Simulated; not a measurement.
# KGaH6: from a guess to a relaxed structure, part 3 of 4

Where does this trial cell of KGaH6 go when cell and atoms are let free?

DFT PBE, scalar-relativistic, plane waves, PAW. The steps go on from the part before.

**4. Relaxation on the finer mesh**

The end of the coarse run is made exact in the group found at a tolerance of 0.06 Å and reduced to its primitive cell.

Input file input.yaml:

```yaml
crystal:
  lattice:
    - [5.8953936023, 0.0, 0.0]
    - [0.0, 5.8953936023, 0.0]
    - [0.0, 0.0, 5.8953936023]
  atoms:
    - { symbol: K, position: [0.0, 0.0, 0.0] }
    - { symbol: Ga, position: [0.5, 0.5, 0.5] }
    - { symbol: H, position: [0.5632342671, 0.0, 0.0] }
    - { symbol: H, position: [0.4367657329, 0.0, 0.0] }
    - { symbol: H, position: [0.0, 0.5632342671, 0.0] }
    - { symbol: H, position: [0.0, 0.4367657329, 0.0] }
    - { symbol: H, position: [0.0, 0.0, 0.5632342671] }
    - { symbol: H, position: [0.0, 0.0, 0.4367657329] }
basis:
  ecutwfc: 420
kpoints:
  mp_grid: { grid: [6, 6, 6] }
hamiltonian:
  xc: pbe
scf:
  occupations: { method: gaussian, width: 0.1 }
output:
  forces: true
  stress: true
  eigenvalues: true
relax:
  adjacent_minimum: "off"
  f_tol: 0.01
  max_steps: 80
  cell: { stress_tol: 0.05 }
```

Command:

```bash
> dft run input.yaml --threads 1 --pin off --max-ram 2048MiB --backend cpu --events-out ev --progress --plain --runs-dir out
```

The log of the run:

```text
Warning: RAYON_NUM_THREADS=1 ignored (pool sized by the plan → 1); use --threads N
Engine: dft, aarch64-unknown-linux-gnu
Pseudopotentials: kind: paw
Pseudopotential: K, paw, valence charge 9, recommended cutoff 420 eV (normal), K.paw
Pseudopotential: Ga, paw, valence charge 13, recommended cutoff 420 eV (normal), Ga.paw
Pseudopotential: H, paw, valence charge 1, recommended cutoff 420 eV (normal), H.paw
Functional definition: PBE
  parameter kappa = 0.804
  parameter beta = 0.06672455060314922
  exchange = pbe_x(kappa = kappa, mu = beta*pi^2/3)
  correlation = pbe_c(beta = beta)
Crystal: 8 atoms, lattice volume = 204.898 Å³
Basis set: ecut = 420 eV, 3959 PW (Γ), exchange–correlation on 80×80×80 points (8 copies of the dense FFT grid, shifted against one another)
Bands: 22, of which v1, the nominal top of the filled ones, is band 14 counted from 1 (13 counted from 0)
Symmetry: 48 space group operations
Space group: Pm-3m (ITA 221), of the structure as read, at distance tolerance 5.9e-5 Å
k-points: 20 of 216
Non-local potential: K, projectors of the file, l = 0: 3, l = 1: 2, l = 2: 2
Non-local potential: Ga, projectors of the file, l = 0: 2, l = 1: 2, l = 2: 3, l = 3: 1
Non-local potential: H, projectors of the file, l = 0: 2, l = 1: 1
PAW form: soft (Blöchl's): semilocal exchange-correlation on the pseudo side does not see the compensation charge
PAW one-centre angular grid: K, 110 points (default); XC on 64 Gauss nodes
PAW one-centre angular grid: Ga, 590 points (default); XC on 64 Gauss nodes
PAW one-centre angular grid: H, 110 points (default); XC on 64 Gauss nodes
Initial density: superposition of atomic densities (neutral atoms: chi_scale 0, normalization atom), corrected by the library's trained network
Initial wavefunctions: pseudopotential atomic-orbital guess
Functional: x = pbe(κ = 0.804, μ = 0.2195149727645171), c = pbe(β = 0.06672455060314922)
SCF iter   1: F=—  HF=-5413.274052 eV  |F-HF|=—  |Δ(HF+E_count)|=         —  Δρ=1.05e-2  dr2=1.07e0  ethr=1.77e-3  ⟨swp⟩=7.2  Hψ=2511  notcnv=0  defer=1
preconditioner: auto → LDOS  [metal: Δε(μ)=0.021 eV  Ē_g=8.306 eV  σ=0.100 eV  W_gap=0.12  n_scr=26 (ndim 8)  ℏωp=8.2 eV  f_vac=0.095  D(μ)=10.67/eV (n_scr^D=92)  β→1.0]
SCF iter   2: F=—  HF=-5412.855385 eV  |F-HF|=—  |Δ(HF+E_count)|=   4.19e-1  Δρ=6.07e-3  dr2=3.95e-1  ethr=1.77e-3  ⟨swp⟩=2.5  Hψ=756  notcnv=0  defer=41
SCF iter   3: F=—  HF=-5412.859147 eV  |F-HF|=—  |Δ(HF+E_count)|=   3.76e-3  Δρ=3.45e-3  dr2=7.36e-2  ethr=1.41e-3  ⟨swp⟩=2.8  Hψ=641  notcnv=0  defer=40
SCF iter   4: F=—  HF=-5412.875842 eV  |F-HF|=—  |Δ(HF+E_count)|=   1.67e-2  Δρ=2.42e-3  dr2=1.28e-2  ethr=2.63e-4  ⟨swp⟩=2.4  Hψ=923  notcnv=0  defer=33
SCF iter   5: F=—  HF=-5412.878313 eV  |F-HF|=—  |Δ(HF+E_count)|=   2.47e-3  Δρ=1.15e-3  dr2=1.98e-3  ethr=4.56e-5  ⟨swp⟩=2.0  Hψ=885  notcnv=0  defer=34
SCF iter   6: F=—  HF=-5412.879303 eV  |F-HF|=—  |Δ(HF+E_count)|=   9.90e-4  Δρ=4.96e-4  dr2=9.86e-4  ethr=7.07e-6  ⟨swp⟩=2.0  Hψ=617  notcnv=0  defer=34
SCF iter   7: F=—  HF=-5412.880137 eV  |F-HF|=—  |Δ(HF+E_count)|=   8.34e-4  Δρ=1.72e-4  dr2=2.78e-4  ethr=3.52e-6  ⟨swp⟩=2.0  Hψ=629  notcnv=0  defer=34
SCF iter   8: F=—  HF=-5412.880246 eV  |F-HF|=—  |Δ(HF+E_count)|=   1.09e-4  Δρ=8.65e-5  dr2=4.22e-5  ethr=9.94e-7  ⟨swp⟩=1.8  Hψ=438  notcnv=0  defer=34
SCF iter   9: F=—  HF=-5412.880417 eV  |F-HF|=—  |Δ(HF+E_count)|=   1.71e-4  Δρ=2.87e-5  dr2=3.97e-6  ethr=1.51e-7  ⟨swp⟩=2.0  Hψ=643  notcnv=0  defer=34
SCF iter  10: F=—  HF=-5412.880425 eV  |F-HF|=—  |Δ(HF+E_count)|=   7.15e-6  Δρ=1.18e-5  dr2=1.16e-6  ethr=1.42e-8  ⟨swp⟩=2.0  Hψ=525  notcnv=0  defer=34
SCF iter  11: F=-5412.880425 eV  HF=-5412.880426 eV  |F-HF|=1.24e-8  |Δ(HF+E_count)|=   8.64e-7  Δρ=2.83e-6  dr2=8.49e-8  ethr=3.57e-10  ⟨swp⟩=9.9  Hψ=2390  notcnv=0
SCF 1 converged in 11 iterations: F = -5412.880425 eV  dr2 = 8.49e-8
relax step   1: F+E_penalty+E_count = -5412.88042549 eV  Δ(F+E_penalty+E_count) = +0.000e0 eV  max|allowed force component| = 4.198e-2 eV/Å  Δτ_max = 0.0000 Å  P = +0.146 GPa  Ω = 204.898 Å³  (11 SCF iters, dr2 threshold 1.00e-7 eV, accepted)
Crystal: 8 atoms, lattice volume = 207.113 Å³
Initial density: handed on by an earlier stage of this run
Initial wavefunctions: those handed on with the density
iter 1 solved again at ethr=2.20e-6 eV; its pass at ethr=3.10e-3 eV (dr2=6.17e-4 eV) is discarded
SCF iter   1: F=—  HF=-5412.881665 eV  |F-HF|=—  |Δ(HF+E_count)|=         —  Δρ=3.82e-4  dr2=5.06e-4  ethr=2.20e-6  ⟨swp⟩=2.0  Hψ=2410  notcnv=0
preconditioner: auto → Kerker (q_TF=auto, 1.955 Å⁻¹)  [metal: Δε(μ)=0.008 eV  Ē_g=1.959 eV  σ=0.100 eV  W_gap=0.05  n_scr=26 (ndim 8)  ℏωp=3.6 eV  f_vac=0.000  D(μ)=11.24/eV (n_scr^D=92)]
SCF iter   2: F=—  HF=-5412.881564 eV  |F-HF|=—  |Δ(HF+E_count)|=   1.01e-4  Δρ=1.97e-4  dr2=1.16e-4  ethr=1.81e-6  ⟨swp⟩=1.4  Hψ=504  notcnv=0
SCF iter   3: F=—  HF=-5412.881553 eV  |F-HF|=—  |Δ(HF+E_count)|=   1.05e-5  Δρ=8.63e-5  dr2=2.26e-5  ethr=4.16e-7  ⟨swp⟩=2.0  Hψ=644  notcnv=0
SCF iter   4: F=—  HF=-5412.881681 eV  |F-HF|=—  |Δ(HF+E_count)|=   1.27e-4  Δρ=4.45e-5  dr2=1.02e-5  ethr=8.08e-8  ⟨swp⟩=2.0  Hψ=718  notcnv=0
SCF iter   5: F=—  HF=-5412.881684 eV  |F-HF|=—  |Δ(HF+E_count)|=   3.23e-6  Δρ=1.91e-5  dr2=3.29e-6  ethr=3.66e-8  ⟨swp⟩=1.8  Hψ=471  notcnv=0
SCF iter   6: F=—  HF=-5412.881684 eV  |F-HF|=—  |Δ(HF+E_count)|=   2.79e-7  Δρ=5.80e-6  dr2=4.24e-7  ethr=1.18e-8  ⟨swp⟩=1.9  Hψ=477  notcnv=0
SCF iter   7: F=-5412.881684 eV  HF=-5412.881684 eV  |F-HF|=7.31e-10  |Δ(HF+E_count)|=   3.19e-8  Δρ=1.77e-6  dr2=1.76e-8  ethr=3.93e-10  ⟨swp⟩=6.1  Hψ=1758  notcnv=0
SCF 2 converged in 7 iterations: F = -5412.881684 eV  dr2 = 1.76e-8
relax step   2: F+E_penalty+E_count = -5412.88168405 eV  Δ(F+E_penalty+E_count) = -1.259e-3 eV  max|allowed force component| = 6.213e-3 eV/Å  Δτ_max = 0.0018 Å  P = +0.148 GPa  Ω = 207.113 Å³  energy of the carried Pulay correction = -9.702e-4 eV  (7 SCF iters, dr2 threshold 1.10e-7 eV, accepted)
Crystal: 8 atoms, lattice volume = 219.278 Å³
Basis set: ecut = 420 eV, 4337 PW (Γ), exchange–correlation on 80×80×80 points (8 copies of the dense FFT grid, shifted against one another)
iter 1 solved again at ethr=5.92e-5 eV; its pass at ethr=3.10e-3 eV (dr2=1.66e-2 eV) is discarded
SCF iter   1: F=—  HF=-5412.887196 eV  |F-HF|=—  |Δ(HF+E_count)|=         —  Δρ=2.23e-3  dr2=1.66e-2  ethr=5.92e-5  ⟨swp⟩=1.0  Hψ=2547  notcnv=0
preconditioner: auto → Kerker (q_TF=auto, 1.936 Å⁻¹)  [metal: Δε(μ)=0.003 eV  Ē_g=1.912 eV  σ=0.100 eV  W_gap=0.02  n_scr=26 (ndim 8)  ℏωp=3.5 eV  f_vac=0.005  D(μ)=11.62/eV (n_scr^D=92)]
SCF iter   2: F=—  HF=-5412.883461 eV  |F-HF|=—  |Δ(HF+E_count)|=   3.74e-3  Δρ=1.12e-3  dr2=3.84e-3  ethr=5.92e-5  ⟨swp⟩=1.9  Hψ=631  notcnv=0
SCF iter   3: F=—  HF=-5412.882848 eV  |F-HF|=—  |Δ(HF+E_count)|=   6.13e-4  Δρ=4.79e-4  dr2=8.96e-4  ethr=1.37e-5  ⟨swp⟩=2.0  Hψ=645  notcnv=0
SCF iter   4: F=—  HF=-5412.882732 eV  |F-HF|=—  |Δ(HF+E_count)|=   1.16e-4  Δρ=2.68e-4  dr2=6.03e-4  ethr=3.20e-6  ⟨swp⟩=2.0  Hψ=540  notcnv=0
SCF iter   5: F=—  HF=-5412.882787 eV  |F-HF|=—  |Δ(HF+E_count)|=   5.49e-5  Δρ=1.29e-4  dr2=1.25e-4  ethr=2.15e-6  ⟨swp⟩=1.7  Hψ=462  notcnv=0
SCF iter   6: F=—  HF=-5412.882800 eV  |F-HF|=—  |Δ(HF+E_count)|=   1.33e-5  Δρ=4.00e-5  dr2=6.41e-6  ethr=4.45e-7  ⟨swp⟩=2.3  Hψ=559  notcnv=0
SCF iter   7: F=—  HF=-5412.882854 eV  |F-HF|=—  |Δ(HF+E_count)|=   5.46e-5  Δρ=1.10e-5  dr2=4.18e-7  ethr=2.29e-8  ⟨swp⟩=2.0  Hψ=740  notcnv=0
SCF iter   8: F=-5412.882855 eV  HF=-5412.882855 eV  |F-HF|=3.60e-8  |Δ(HF+E_count)|=   2.38e-7  Δρ=2.88e-6  dr2=3.88e-8  ethr=1.94e-10  ⟨swp⟩=4.5  Hψ=2138  notcnv=0
SCF 3 converged in 8 iterations: F = -5412.882855 eV  dr2 = 3.88e-8
relax step   3: F+E_penalty+E_count = -5412.88285471 eV  Δ(F+E_penalty+E_count) = -1.171e-3 eV  max|allowed force component| = 1.031e-1 eV/Å  Δτ_max = 0.0074 Å  P = +0.088 GPa  Ω = 219.278 Å³  energy of the carried Pulay correction = -6.119e-3 eV  (8 SCF iters, dr2 threshold 5.44e-8 eV, accepted)
Crystal: 8 atoms, lattice volume = 223.393 Å³
Basis set: ecut = 420 eV, 4385 PW (Γ), exchange–correlation on 80×80×80 points (8 copies of the dense FFT grid, shifted against one another)
iter 1 solved again at ethr=7.42e-6 eV; its pass at ethr=3.10e-3 eV (dr2=2.08e-3 eV) is discarded
SCF iter   1: F=—  HF=-5412.882756 eV  |F-HF|=—  |Δ(HF+E_count)|=         —  Δρ=8.75e-4  dr2=1.97e-3  ethr=7.42e-6  ⟨swp⟩=1.6  Hψ=2561  notcnv=0
preconditioner: auto → Kerker (q_TF=auto, 1.930 Å⁻¹)  [metal: Δε(μ)=0.007 eV  Ē_g=1.901 eV  σ=0.100 eV  W_gap=0.04  n_scr=26 (ndim 8)  ℏωp=3.5 eV  f_vac=0.005  D(μ)=11.88/eV (n_scr^D=92)]
SCF iter   2: F=—  HF=-5412.882252 eV  |F-HF|=—  |Δ(HF+E_count)|=   5.04e-4  Δρ=4.55e-4  dr2=5.76e-4  ethr=7.05e-6  ⟨swp⟩=1.2  Hψ=476  notcnv=0
SCF iter   3: F=—  HF=-5412.882165 eV  |F-HF|=—  |Δ(HF+E_count)|=   8.67e-5  Δρ=1.55e-4  dr2=1.06e-4  ethr=2.06e-6  ⟨swp⟩=2.0  Hψ=638  notcnv=0
SCF iter   4: F=—  HF=-5412.882152 eV  |F-HF|=—  |Δ(HF+E_count)|=   1.26e-5  Δρ=1.02e-4  dr2=6.96e-5  ethr=3.77e-7  ⟨swp⟩=2.0  Hψ=609  notcnv=0
SCF iter   5: F=—  HF=-5412.882154 eV  |F-HF|=—  |Δ(HF+E_count)|=   1.46e-6  Δρ=3.10e-5  dr2=4.93e-6  ethr=2.49e-7  ⟨swp⟩=2.0  Hψ=635  notcnv=0
SCF iter   6: F=-5412.882155 eV  HF=-5412.882155 eV  |F-HF|=1.24e-7  |Δ(HF+E_count)|=   8.21e-7  Δρ=1.07e-5  dr2=4.99e-7  ethr=2.37e-9  ⟨swp⟩=5.7  Hψ=2407  notcnv=0
SCF 4 converged in 6 iterations: F = -5412.882155 eV  dr2 = 4.99e-7
relax step   4: F+E_penalty+E_count = -5412.88215465 eV  Δ(F+E_penalty+E_count) = +7.001e-4 eV  max|allowed force component| = 5.069e-2 eV/Å  Δτ_max = 0.0012 Å  P = +0.033 GPa  Ω = 223.393 Å³  energy of the carried Pulay correction = -7.794e-3 eV  (6 SCF iters, dr2 threshold 6.64e-7 eV, accepted)
Crystal: 8 atoms, lattice volume = 224.821 Å³
iter 1 solved again at ethr=1.23e-6 eV; its pass at ethr=3.10e-3 eV (dr2=3.44e-4 eV) is discarded
SCF iter   1: F=—  HF=-5412.881823 eV  |F-HF|=—  |Δ(HF+E_count)|=         —  Δρ=3.65e-4  dr2=2.80e-4  ethr=1.23e-6  ⟨swp⟩=2.3  Hψ=2371  notcnv=0
preconditioner: auto → Kerker (q_TF=auto, 1.928 Å⁻¹)  [metal: Δε(μ)=0.007 eV  Ē_g=1.893 eV  σ=0.100 eV  W_gap=0.04  n_scr=26 (ndim 8)  ℏωp=3.5 eV  f_vac=0.005  D(μ)=11.97/eV (n_scr^D=122)]
SCF iter   2: F=—  HF=-5412.881748 eV  |F-HF|=—  |Δ(HF+E_count)|=   7.46e-5  Δρ=1.89e-4  dr2=9.70e-5  ethr=1.00e-6  ⟨swp⟩=1.0  Hψ=440  notcnv=0
SCF iter   3: F=—  HF=-5412.881738 eV  |F-HF|=—  |Δ(HF+E_count)|=   9.63e-6  Δρ=5.90e-5  dr2=1.34e-5  ethr=3.46e-7  ⟨swp⟩=2.0  Hψ=636  notcnv=0
SCF iter   4: F=—  HF=-5412.881735 eV  |F-HF|=—  |Δ(HF+E_count)|=   3.16e-6  Δρ=3.79e-5  dr2=9.03e-6  ethr=4.78e-8  ⟨swp⟩=2.0  Hψ=640  notcnv=0
SCF iter   5: F=—  HF=-5412.881736 eV  |F-HF|=—  |Δ(HF+E_count)|=   4.02e-7  Δρ=1.60e-5  dr2=2.76e-6  ethr=3.22e-8  ⟨swp⟩=1.9  Hψ=527  notcnv=0
SCF iter   6: F=—  HF=-5412.881736 eV  |F-HF|=—  |Δ(HF+E_count)|=   2.17e-8  Δρ=4.56e-6  dr2=1.93e-7  ethr=9.87e-9  ⟨swp⟩=2.5  Hψ=570  notcnv=0
SCF iter   7: F=-5412.881736 eV  HF=-5412.881736 eV  |F-HF|=1.82e-9  |Δ(HF+E_count)|=   1.18e-8  Δρ=1.64e-6  dr2=1.11e-8  ethr=5.73e-10  ⟨swp⟩=6.2  Hψ=1918  notcnv=0
SCF 5 converged in 7 iterations: F = -5412.881736 eV  dr2 = 1.11e-8
relax step   5: F+E_penalty+E_count = -5412.88173569 eV  Δ(F+E_penalty+E_count) = +4.190e-4 eV  max|allowed force component| = 4.520e-3 eV/Å  Δτ_max = 0.0000 Å  P = +0.001 GPa  Ω = 224.821 Å³  energy of the carried Pulay correction = -8.368e-3 eV  (7 SCF iters, dr2 threshold 1.61e-7 eV, accepted)
Basis set: ecut = 420 eV, 4385 PW (Γ), exchange–correlation on 90×90×90 points (8 copies of the dense FFT grid, shifted against one another)
Initial wavefunctions: pseudopotential atomic-orbital guess (no wavefunctions were taken with the density)
iter 1 solved again at ethr=1.13e-6 eV; its pass at ethr=3.10e-3 eV (dr2=3.15e-4 eV) is discarded
SCF iter   1: F=—  HF=-5412.843483 eV  |F-HF|=—  |Δ(HF+E_count)|=         —  Δρ=5.12e-4  dr2=1.06e-4  ethr=1.13e-6  ⟨swp⟩=2.5  Hψ=3415  notcnv=0
preconditioner: auto → Kerker (q_TF=auto, 1.928 Å⁻¹)  [metal: Δε(μ)=0.005 eV  Ē_g=1.892 eV  σ=0.100 eV  W_gap=0.03  n_scr=26 (ndim 8)  ℏωp=3.5 eV  f_vac=0.004  D(μ)=12.03/eV (n_scr^D=122)]
SCF iter   2: F=—  HF=-5412.880969 eV  |F-HF|=—  |Δ(HF+E_count)|=   3.75e-2  Δρ=2.52e-4  dr2=8.49e-6  ethr=3.80e-7  ⟨swp⟩=2.7  Hψ=597  notcnv=0
SCF iter   3: F=—  HF=-5412.890216 eV  |F-HF|=—  |Δ(HF+E_count)|=   9.25e-3  Δρ=1.14e-4  dr2=4.28e-6  ethr=3.03e-8  ⟨swp⟩=2.6  Hψ=744  notcnv=0
SCF iter   4: F=—  HF=-5412.892110 eV  |F-HF|=—  |Δ(HF+E_count)|=   1.89e-3  Δρ=2.84e-5  dr2=1.86e-6  ethr=1.53e-8  ⟨swp⟩=2.0  Hψ=661  notcnv=0
SCF iter   5: F=—  HF=-5412.892159 eV  |F-HF|=—  |Δ(HF+E_count)|=   4.92e-5  Δρ=1.16e-5  dr2=5.71e-7  ethr=6.65e-9  ⟨swp⟩=2.0  Hψ=652  notcnv=0
SCF iter   6: F=—  HF=-5412.892168 eV  |F-HF|=—  |Δ(HF+E_count)|=   8.49e-6  Δρ=2.92e-6  dr2=7.47e-8  ethr=2.04e-9  ⟨swp⟩=2.0  Hψ=553  notcnv=0
SCF iter   7: F=—  HF=-5412.892168 eV  |F-HF|=—  |Δ(HF+E_count)|=   5.72e-8  Δρ=1.60e-6  dr2=1.86e-8  ethr=2.67e-10  ⟨swp⟩=2.8  Hψ=713  notcnv=0
SCF iter   8: F=—  HF=-5412.892168 eV  |F-HF|=—  |Δ(HF+E_count)|=   6.91e-9  Δρ=4.31e-7  dr2=1.57e-9  ethr=6.63e-11  ⟨swp⟩=2.6  Hψ=561  notcnv=0
SCF iter   9: F=-5412.892168 eV  HF=-5412.892168 eV  |F-HF|=1.82e-12  |Δ(HF+E_count)|=  9.44e-10  Δρ=1.00e-7  dr2=4.95e-11  ethr=1.00e-12  ⟨swp⟩=3.2  Hψ=1546  notcnv=0
SCF 6 converged in 9 iterations: F = -5412.892168 eV  dr2 = 4.95e-11
relax step   6: F+E_penalty+E_count = -5412.89216791 eV  Δ(F+E_penalty+E_count) = -1.043e-2 eV  max|allowed force component| = 3.930e-3 eV/Å  Δτ_max = 0.0000 Å  P = +0.035 GPa  Ω = 224.821 Å³  stress off target by 3.45e-2 GPa  SCF on the basis re-selected at this cell (its energy is not comparable with the rows above)  (9 SCF iters)
basis re-selected at this cell: Δ(F+E_penalty+E_count) = -1.043e-2 eV, ΔP = +0.033 GPa vs the last step (what re-selecting the basis moved, of the pressure what is left beyond the Pulay correction that the steps carried, after the strain that the cell walked since its last selection, with what the two solves' SCF thresholds leave and, on support functions, any second-order correction that the steps lacked; it is no measure of the basis error at this ecutwfc). The dense FFT grid was sized anew with the basis: this SCF ran on 45×45×45 points, the steps before it on 40×40×40, so part of this shift can come from that change (see relax.cell in the input reference). This SCF's stress stands 3.45e-2 GPa from its target on what of the cell is left free (relax.cell.stress_tol is 5.00e-2 GPa) and its largest allowed force component is 3.93e-3 eV/Å (relax.f_tol is 1.00e-2 eV/Å): within both
SCF converged after 9 iterations
Free energy (F): -5412.892168 eV
Harris-Foulkes:  -5412.892168 eV  (|F-HF|=1.82e-12)
Internal energy: -5412.832312 eV  (E = F + TS)
E sigma→0 (E₀):  -5412.862240 eV
Entropy (-TS):   -0.059856 eV (-7.482 meV/atom)
Fermi energy:    0.724753 eV
--- Per-component energies (eV) ---
  E_band       = -368.442418
  E_kinetic    = 445.811870
  E_local      = -3676.327524  (includes V_loc(G=0)·N_el)
  E_nonlocal   = 443.077801
  E_hartree    = 1569.360830
  E_xc         = -253.702687
  E_vxc        = -285.580485  (∫ρ·V_xc dr)
  E_paw        = -2768.043340  (= ΣΔE_a)
  E_vpaw       = -434.137568  (= ΣTr[D̂ρ^β])
  E_aug_tail   = -0.007819  (compensation charges beyond the density's cutoff)
  E_ewald      = -1173.001442
  E_smearing   = -0.059856  (= −TS)
  E_closure    = 0.000000  (closes the sum)
  Σ components = -5412.892168   (vs F -5412.892168, Δ=0.00e0)
--- Forces (eV/Å), atoms counted from 1 ---
  atom   1  K     -0.00000000     0.00000000    -0.00000000
  atom   2  Ga     0.00000000     0.00000000    -0.00000000
  atom   3  H      0.00392990     0.00000000    -0.00000000
  atom   4  H     -0.00392990    -0.00000000     0.00000000
  atom   5  H     -0.00000000     0.00392990     0.00000000
  atom   6  H      0.00000000    -0.00392990    -0.00000000
  atom   7  H      0.00000000    -0.00000000     0.00392990
  atom   8  H     -0.00000000     0.00000000    -0.00392990
  max |Σ_I F_I| component: 3.46e-18 eV/Å
--- Stress (GPa, compression-positive) ---
        0.034528      -0.000000       0.000000
       -0.000000       0.034528       0.000000
        0.000000       0.000000       0.034528
  P = ⅓ Tr σ = 0.0345 GPa (0.345 kbar)
--- Band table (eV; the first three rows and the last of 20) ---
  k-point 0: bands = ["-32.6234", "-16.1050", "-16.1050", "-16.1050", "-14.9792", "-14.9792", "-14.9792", "-14.9784", "-14.9784", "-8.2847", "-7.9934", "-7.9934", "-4.9173", "1.0577", "1.0577", "1.0577", "2.8276", "3.3137", "3.3137", "3.3137", "4.3436", "4.3436"]
  k-point 1: bands = ["-32.6234", "-16.1077", "-16.1050", "-16.1050", "-14.9792", "-14.9792", "-14.9792", "-14.9784", "-14.9783", "-8.2593", "-7.9929", "-7.9929", "-4.9206", "0.9255", "1.1142", "1.1142", "2.7368", "3.0631", "3.1728", "3.1728", "4.2625", "4.2625"]
  k-point 2: bands = ["-32.6233", "-16.1129", "-16.1049", "-16.1049", "-14.9792", "-14.9792", "-14.9792", "-14.9784", "-14.9783", "-8.2060", "-7.9939", "-7.9914", "-4.9272", "0.7066", "1.2499", "1.2499", "2.2671", "2.8594", "2.8594", "3.0362", "4.1463", "4.2016"]
  k-point 19: bands = ["-32.6232", "-16.1153", "-16.1153", "-16.1153", "-14.9792", "-14.9792", "-14.9792", "-14.9782", "-14.9782", "-7.9812", "-7.9812", "-7.9812", "-4.8643", "0.4491", "0.4491", "0.4491", "0.5184", "2.8845", "2.8845", "4.2502", "4.2502", "4.2502"]
--- Relaxed structure (5 steps of the walk, 5 accepted, 1 SCFs on fresh bases) ---
  F+E_penalty+E_count = -5412.89216791 eV   max|allowed force component| = 3.930e-3 eV/Å   (the final SCF, on the basis selected at the relaxed cell)
  cell:  # Å, volume = 224.8206 Å³
    - [6.080584864791747, -2.246918268451775e-33, -7.7037197775489426e-34]
    - [8.345696425678021e-34, 6.080584864791747, -2.728400754548584e-34]
    - [1.5407439555097885e-33, -1.6049416203226965e-35, 6.080584864791747]
  atoms:
    - { symbol: K, position: [1.8839657315736885e-19, 1.1486982668394064e-19, -3.591927038274514e-23] }
    - { symbol: Ga, position: [0.5, 0.5, 0.5] }
    - { symbol: H, position: [0.5614650531567104, 1.1486982668394016e-19, -3.591927038244295e-23] }
    - { symbol: H, position: [0.43853494684328986, 1.148698266839407e-19, -3.5919270382883973e-23] }
    - { symbol: H, position: [1.8839657315736897e-19, 0.5614650531567104, -3.5919270382867646e-23] }
    - { symbol: H, position: [1.8839657315737119e-19, 0.43853494684328986, -3.5919270383226994e-23] }
    - { symbol: H, position: [1.8839657315736989e-19, 1.1486982668394093e-19, 0.5614650531567104] }
    - { symbol: H, position: [1.8839657315737003e-19, 1.1486982668394072e-19, 0.43853494684328986] }
```

Run time: 37 s. Hardware: 1 thread of Arm Neoverse V1, shared host; peak memory 0.47 GiB.

Step by step:

```
step  energy from step 1 (eV/cell)  largest force component (eV/Å)  pressure (GPa)  volume (Å³)
   1                        0.0000                          0.0420            0.15       204.90
   2                       -0.0013                          0.0062            0.15       207.11
   3                       -0.0024                          0.1031            0.09       219.28
   4                       -0.0017                          0.0507            0.03       223.39
   5                       -0.0013                          0.0045            0.00       224.82
   6                       -0.0117                          0.0039            0.03       224.82
```

Step 1 is the start. Step 6 repeats the geometry before it on a plane-wave basis chosen anew for that cell, so its energy need not be comparable with the rows above.

|  | before | after | change |
| --- | --- | --- | --- |
| a (Å) | 5.895 | 6.081 | +3.1 % |
| b (Å) | 5.895 | 6.081 | +3.1 % |
| c (Å) | 5.895 | 6.081 | +3.1 % |
| volume (Å³/atom) | 25.61 | 28.10 | +9.7 % |
| shortest distance (Å) | 0.746 | 0.747 | +0.3 % |
| space group (0.01 Å) | Pm-3m | Pm-3m | same |

The run keeps the 48 symmetry operations of the start, so it could not have lowered the symmetry.

(Continued in part 4 of 4.)
